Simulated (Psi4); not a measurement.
# SnS (SMILES [S][Sn]) at CCSD(T)/def2-TZVP (core potential), part 2 of 2

Psi4 1.11.

## (3) The triplet at the same level

The input, ssn.py:

```python
import psi4

psi4.set_memory('1600 MB')
psi4.set_num_threads(1)
psi4.set_output_file('run.log', False)

geom = psi4.geometry("""
0 3
S
Sn 1 2.209026
symmetry c1
""")

options = {'reference': 'uhf', 'puream': True, 'e_convergence': 1e-09, 'd_convergence': 1e-08, 'scf_type': 'pk', 'num_frozen_docc': 9, 'maxiter': 100}
psi4.set_options(options)

e = psi4.energy("ccsd(t)/def2-TZVP", molecule=geom)
print(f'total energy {e:.8f} hartree = {e * 27.211386:.5f} eV')
```

Run with:

```bash
$ python ssn.py
```

run.log:

```text
h
    h
    h

    -----------------------------------------------------------------------

   => Loading Basis Set <=

    Name: DEF2-TZVP
    Role: ORBITAL
    Keyword: BASIS

    !!!  WARNING: ECP capability is in beta. Please check occupations closely.  !!!

         ---------------------------------------------------------
                                   SCF
                              UHF Reference
                        1 Threads,   1525 MiB Core
         ---------------------------------------------------------

  ==> Geometry <==

    Molecular point group: c1
    Full point group: C_inf_v

    Geometry (in Angstrom), charge = 0, multiplicity = 3:

       Center              X                  Y                   Z               Mass
    ------------   -----------------  -----------------  -----------------  -----------------
         S            0.000000000000     0.000000000000    -1.743989129739    31.972071174400
         SN           0.000000000000     0.000000000000     0.465036870261   119.902201630000

  Running in c1 symmetry.

  Rotational constants: A = ************  B =      0.13686  C =      0.13686 [cm^-1]
  Rotational constants: A = ************  B =   4103.00293  C =   4103.00293 [MHz]
  Nuclear repulsion =   84.322401889267027

  Charge       = 0
  Multiplicity = 3
  Electrons    = 38
  Nalpha       = 20
  Nbeta        = 18

  ==> Algorithm <==

  SCF Algorithm Type is PK.
  DIIS enabled.
  MOM disabled.
  Fractional occupation disabled.
  Guess Type is SAD.
  Energy threshold   = 1.00e-09
  Density threshold  = 1.00e-08
  Integral threshold = 1.00e-12

  ==> Primary Basis <==

  Basis Set: DEF2-TZVP
    Blend: DEF2-TZVP
    Number of shells: 29
    Number of basis functions: 87
    Number of Cartesian functions: 101
    Spherical Harmonics?: true
    Max angular momentum: 3

  Core potential: DEF2-TZVP
    Number of shells: 4
    Number of ECP primitives: 18
    Number of ECP core electrons: 28
    Max angular momentum: 3

  ==> Integral Setup <==

  Using in-core PK algorithm.
   Calculation information:
      Number of atoms:                   2
      Number of AO shells:              29
      Number of primitives:             56
      Number of atomic orbitals:       101
      Number of basis functions:        87

      Integral cutoff                 1.00e-12
      Number of threads:                 1

  Performing in-core PK
  Using 14657412 doubles for integral storage.
  We computed 88347 shell quartets total.
  Whereas there are 94830 unique shell quartets.

  ==> DiskJK: Disk-Based J/K Matrices <==

    J tasked:                  Yes
    K tasked:                  Yes
    wK tasked:                  No
    Memory [MiB]:             1144
    Schwarz Cutoff:          1E-12

  Minimum eigenvalue in the overlap matrix is 3.9088413760E-03.
  Reciprocal condition number of the overlap matrix is 9.7188602506E-04.
    Using symmetric orthogonalization.

  ==> Pre-Iterations <==

  SCF Guess: Superposition of Atomic Densities via on-the-fly atomic UHF (no occupation information).

 WARNING: Atomic UHF is not converging! Try casting from a smaller basis or call Rob at CCMST.
   -------------------------
    Irrep   Nso     Nmo
   -------------------------
     A         87      87
   -------------------------
    Total      87      87
   -------------------------

  ==> Iterations <==

                        Total Energy        Delta E     RMS |[F,P]|

   @UHF iter SAD:  -609.21680607892370   -6.09217e+02   0.00000e+00
   @UHF iter   1:  -610.71999325503600   -1.50319e+00   5.78047e-03 ADIIS/DIIS
   @UHF iter   2:  -610.80753356090406   -8.75403e-02   3.65340e-03 ADIIS/DIIS
   @UHF iter   3:  -610.84863464690147   -4.11011e-02   5.82339e-04 ADIIS/DIIS
   @UHF iter   4:  -610.85153233852486   -2.89769e-03   3.38681e-04 ADIIS/DIIS
   @UHF iter   5:  -610.85328016088374   -1.74782e-03   1.65937e-04 ADIIS/DIIS
   @UHF iter   6:  -610.85401221917698   -7.32058e-04   1.11637e-04 ADIIS/DIIS
   @UHF iter   7:  -610.85458181676586   -5.69598e-04   7.21616e-05 DIIS
   @UHF iter   8:  -610.85485750146438   -2.75685e-04   3.64174e-05 DIIS
   @UHF iter   9:  -610.85493415056192   -7.66491e-05   1.75894e-05 DIIS
   @UHF iter  10:  -610.85494875191762   -1.46014e-05   1.05271e-05 DIIS
   @UHF iter  11:  -610.85495480966767   -6.05775e-06   6.04258e-06 DIIS
   @UHF iter  12:  -610.85495719033008   -2.38066e-06   3.00864e-06 DIIS
   @UHF iter  13:  -610.85495778827431   -5.97944e-07   1.06564e-06 DIIS
   @UHF iter  14:  -610.85495783214867   -4.38744e-08   4.43795e-07 DIIS
   @UHF iter  15:  -610.85495783746387   -5.31520e-09   2.55741e-07 DIIS
   @UHF iter  16:  -610.85495783953547   -2.07160e-09   2.08368e-07 DIIS
   @UHF iter  17:  -610.85495784153477   -1.99930e-09   2.03645e-07 DIIS
   @UHF iter  18:  -610.85495784205796   -5.23187e-10   2.04888e-07 DIIS
   @UHF iter  19:  -610.85495783834585    3.71210e-09   1.95299e-07 DIIS
   @UHF iter  20:  -610.85495782000987    1.83360e-08   1.22052e-07 DIIS
   @UHF iter  21:  -610.85495781317013    6.83974e-09   6.64458e-08 DIIS
   @UHF iter  22:  -610.85495781239001    7.80119e-10   5.04375e-08 DIIS
   @UHF iter  23:  -610.85495781246084   -7.08269e-11   4.93896e-08 DIIS
   @UHF iter  24:  -610.85495781253769   -7.68523e-11   4.95092e-08 DIIS
   @UHF iter  25:  -610.85495781241161    1.26079e-10   4.87069e-08 DIIS
   @UHF iter  26:  -610.85495781173699    6.74618e-10   4.45771e-08 DIIS
   @UHF iter  27:  -610.85495781058637    1.15062e-09   3.58674e-08 DIIS
   @UHF iter  28:  -610.85495780967869    9.07676e-10   2.44918e-08 DIIS
   @UHF iter  29:  -610.85495780939732    2.81375e-10   1.59873e-08 DIIS
   @UHF iter  30:  -610.85495780931797    7.93534e-11   8.51515e-09 DIIS
  Energy and wave function converged.
[... 3 lines left out ...]
   @Spin Contamination Metric:   3.876047361E-02
   @S^2 Expected:                2.000000000E+00
   @S^2 Observed:                2.038760474E+00
   @S   Expected:                1.000000000E+00
   @S   Observed:                1.000000000E+00
[... 40 lines left out ...]
    Final Occupation by Irrep:
[... 6 lines left out ...]
  @UHF Final Energy:  -610.85495780931797
[... 3 lines left out ...]
    Nuclear Repulsion Energy =             84.3224018892670273
    One-Electron Energy =               -1093.9509247752382635
    Two-Electron Energy =                 398.7735650766532558
    Total Energy =                       -610.8549578093179662
[... 23 lines left out ...]
 Dipole X            :         -0.0000005            0.0000000           -0.0000005
 Dipole Y            :          0.0000068            0.0000000            0.0000068
 Dipole Z            :         34.6469125          -33.3971580            1.2497544
[... 20 lines left out ...]
 OEINTS: Overlap, kinetic, potential, dipole, and quadrupole integrals
[... 85 lines left out ...]
	Frozen core energy     =   -596.08797865503107
[... 7 lines left out ...]
	Size of irrep 0 of <Ab|Cd> integrals:     21.372 (MW) /    170.977 (MB)
	Total:                                    21.372 (MW) /    170.977 (MB)

	Size of irrep 0 of <IA|BC> integrals:      3.308 (MW) /     26.467 (MB)
	Total:                                     3.308 (MW) /     26.467 (MB)

	Size of irrep 0 of <ia|bc> integrals:      2.957 (MW) /     23.653 (MB)
	Total:                                     2.957 (MW) /     23.653 (MB)

	Size of irrep 0 of <Ia|Bc> integrals:      3.509 (MW) /     28.071 (MB)
	Total:                                     3.509 (MW) /     28.071 (MB)

	Size of irrep 0 of <iA|bC> integrals:      2.788 (MW) /     22.301 (MB)
	Total:                                     2.788 (MW) /     22.301 (MB)

	Size of irrep 0 of tIjAb amplitudes:       0.458 (MW) /      3.661 (MB)
	Total:                                     0.458 (MW) /      3.661 (MB)

	Nuclear Rep. energy          =     84.32240188926703
	SCF energy                   =   -610.85495780931797
	One-electron energy          =   -179.60642168509509
	Two-electron (AA) energy     =     20.91984159668556
	Two-electron (BB) energy     =     15.51113433588815
	Two-electron (AB) energy     =     44.08606470898135
	Two-electron energy          =     80.51704064155507
	Reference energy             =   -610.85495780930410

	total time  =         19 seconds =       0.32 minutes
            **************************
            *                        *
            *        CCENERGY        *
            *                        *
            **************************

    Nuclear Rep. energy (wfn)     =   84.322401889267027
    SCF energy          (wfn)     = -610.854957809317966
    Reference energy    (file100) = -610.854957809304096

    Input parameters:
    -----------------
    Wave function   =     CCSD_T
    Reference wfn   =     UHF
    Brueckner       =     No
    Memory (Mbytes) =     1600.0
    Maxiter         =    100
    R_Convergence   =     1.0e-07
    E_Convergence   =     1.0e-09
    Restart         =     Yes
    DIIS            =     Yes
    AO Basis        =     NONE
    ABCD            =     NEW
    Cache Level     =     2
    Cache Type      =     LRU
    Print Level     =     1
    Num. of threads =     1
    # Amps to Print =     10
    Print MP2 Amps? =     No
    Analyze T2 Amps =     No
    Print Pair Ener =     No
    Local CC        =     No
    SCS-MP2         =     False
    SCSN-MP2        =     False
    SCS-CCSD        =     False

MP2 correlation energy -0.4379571691107254
                Solving CC Amplitude Equations
                ------------------------------
  Iter             Energy              RMS        T1Diag      D1Diag    New D1Diag    D2Diag
  ----     ---------------------    ---------   ----------  ----------  ----------   --------
     0        -0.437957169110725    0.000e+00    0.000000    0.000000    0.000000    0.000000
     1        -0.432374197180059    1.032e-01    0.019415    0.000000    0.000000    0.000000
     2        -0.444230344479399    3.432e-02    0.020961    0.000000    0.000000    0.000000
[... 19 lines of this table left out ...]
    22        -0.447425339994075    9.785e-08    0.031284    0.000000    0.000000    0.000000

    Iterations converged.

    Largest TIA Amplitudes:
              9   0        -0.0741528225
             10   9         0.0295009623
              6   1         0.0282515545
              6   7        -0.0280825625
              9   3         0.0227550325
              8   9        -0.0186582833
              7   7         0.0152466427
              6  13         0.0126897142
              9  18         0.0110993692
              6   4         0.0107381499

    Largest Tia Amplitudes:
              7   1        -0.0501691225
              8   2        -0.0464150612
              6   6        -0.0278332669
              8   5        -0.0208612897
              7   4         0.0185562996
              6  18         0.0176746868
              6  15        -0.0128168786
              5  18         0.0113476079
              6   9         0.0111432272
              6  10         0.0111071764

    Largest TIJAB Amplitudes:
      9   8  15  14         0.0304977782
     10   7   9   4         0.0196425533
     10   9   9   0        -0.0189713619
     10   7   9   1         0.0184824721
      9   7   1   0        -0.0184303006
      9   7   4   0        -0.0168636920
     10   9  15  14        -0.0148496370
      4   2  51  50        -0.0143165466
     10   9   6   5        -0.0135295176
      9   8  12  11        -0.0133309517

    Largest Tijab Amplitudes:
      7   6   1   0        -0.0415994312
      8   6   2   0        -0.0354016838
      8   7  17  16         0.0291330381
      8   7   2   1        -0.0240658012
      8   6   9   2         0.0160041285
      8   7  14  13        -0.0147910268
      7   6   7   1        -0.0136257703
      8   6   5   0        -0.0136012138
      7   6   4   0         0.0131626251
      8   6  14   0        -0.0125591470

    Largest TIjAb Amplitudes:
      9   6   0   0        -0.0637794977
      9   7   0   1        -0.0549753428
     10   6   9   0        -0.0467699553
      7   6   4   0         0.0449313464
      7   6   1   0         0.0428676248
      6   6   0   1        -0.0411520258
      8   8  14  16        -0.0324988044
      8   8  15  17         0.0324667259
      9   8   0   2        -0.0321560838
      9   7  14  16        -0.0306228423

    SCF energy       (wfn)                    = -610.854957809317966
    Reference energy (file100)                = -610.854957809304096

    Opposite-spin MP2 correlation energy      =   -0.296331466289313
    Same-spin MP2 correlation energy          =   -0.141625702821413
    Singles MP2 correlation energy            =   -0.000000000000000
    MP2 correlation energy                    =   -0.437957169110725
      * MP2 total energy                      = -611.292914978414842

    Opposite-spin CCSD correlation energy     =   -0.316358549418080
    Same-spin CCSD correlation energy         =   -0.131066790575995
    Singles CCSD correlation energy           =    0.000000000000001
    CCSD correlation energy                   =   -0.447425339994075
      * CCSD total energy                     = -611.302383149298180

            **************************
            *                        *
            *        CCTRIPLES       *
            *                        *
            **************************

    Wave function   =    CCSD_T
    Reference wfn   =      UHF

    Nuclear Rep. energy (wfn)                =   84.322401889267027
    SCF energy          (wfn)                = -610.854957809317966
    Reference energy    (file100)            = -610.854957809304096
    CCSD energy         (file100)            =   -0.447425339994075
    Total CCSD energy   (file100)            = -611.302383149298180

    Number of ijk index combinations:
    Spin Case AAA:                                 165
    Spin Case BBB:                                  84
    Spin Case AAB:                                 495
    Spin Case ABB:                                 396
    AAA (T) energy                             =   -0.000667209059565
    BBB (T) energy                             =   -0.000492373884898
    AAB (T) energy                             =   -0.009691942906666
    ABB (T) energy                             =   -0.008197480555250
    (T) energy                                   =   -0.019049006406380
      * CCSD(T) total energy                     = -611.321432155704542
```

The script printed:

```text
total energy -611.32143216 hartree = -16634.90346 eV
```

Run time: 5.2 min. Hardware: 1 thread of Intel Xeon at 2.50GHz (Skylake/Cascade Lake), shared host; peak memory 0.59 GiB.

## (4) Summary of results

The summary covers parts 1 to 2.

At CCSD(T)/def2-TZVP (core potential), 9 core orbitals frozen:

```
                                                           quantity          value
                                              singlet: total energy  -611.43042 Eh
                       singlet: HOMO energy (Hartree–Fock orbitals)       -9.50 eV
                       singlet: LUMO energy (Hartree–Fock orbitals)        0.08 eV
                     singlet: HOMO–LUMO gap (Hartree–Fock orbitals)        9.58 eV
               singlet: correlation energy (9 core orbitals frozen)     -492.9 mEh
                                            singlet: (T) correction     -23.02 mEh
                                             singlet: T1 diagnostic          0.024
                                              triplet: total energy  -611.32143 Eh
triplet: HOMO energy (Hartree–Fock orbitals) (highest over α and β)       -6.97 eV
 triplet: LUMO energy (Hartree–Fock orbitals) (lowest over α and β)       -1.66 eV
               triplet: correlation energy (9 core orbitals frozen)     -466.5 mEh
                                            triplet: (T) correction     -19.05 mEh
                         triplet: ⟨S²⟩ of the reference determinant          2.039
                                             triplet: T1 diagnostic          0.031
                   vertical energy of the triplet above the singlet       2.966 eV
```

What this shows: At this shape the triplet lies 2.97 eV (286 kJ/mol) above the singlet. The T1 diagnostic (singlet) of 0.024 is above the customary mark for such species, so a single reference may not serve. The triples (singlet) make up 4.7 % of the correlation energy. The triples (triplet) make up 4.1 % of the correlation energy.
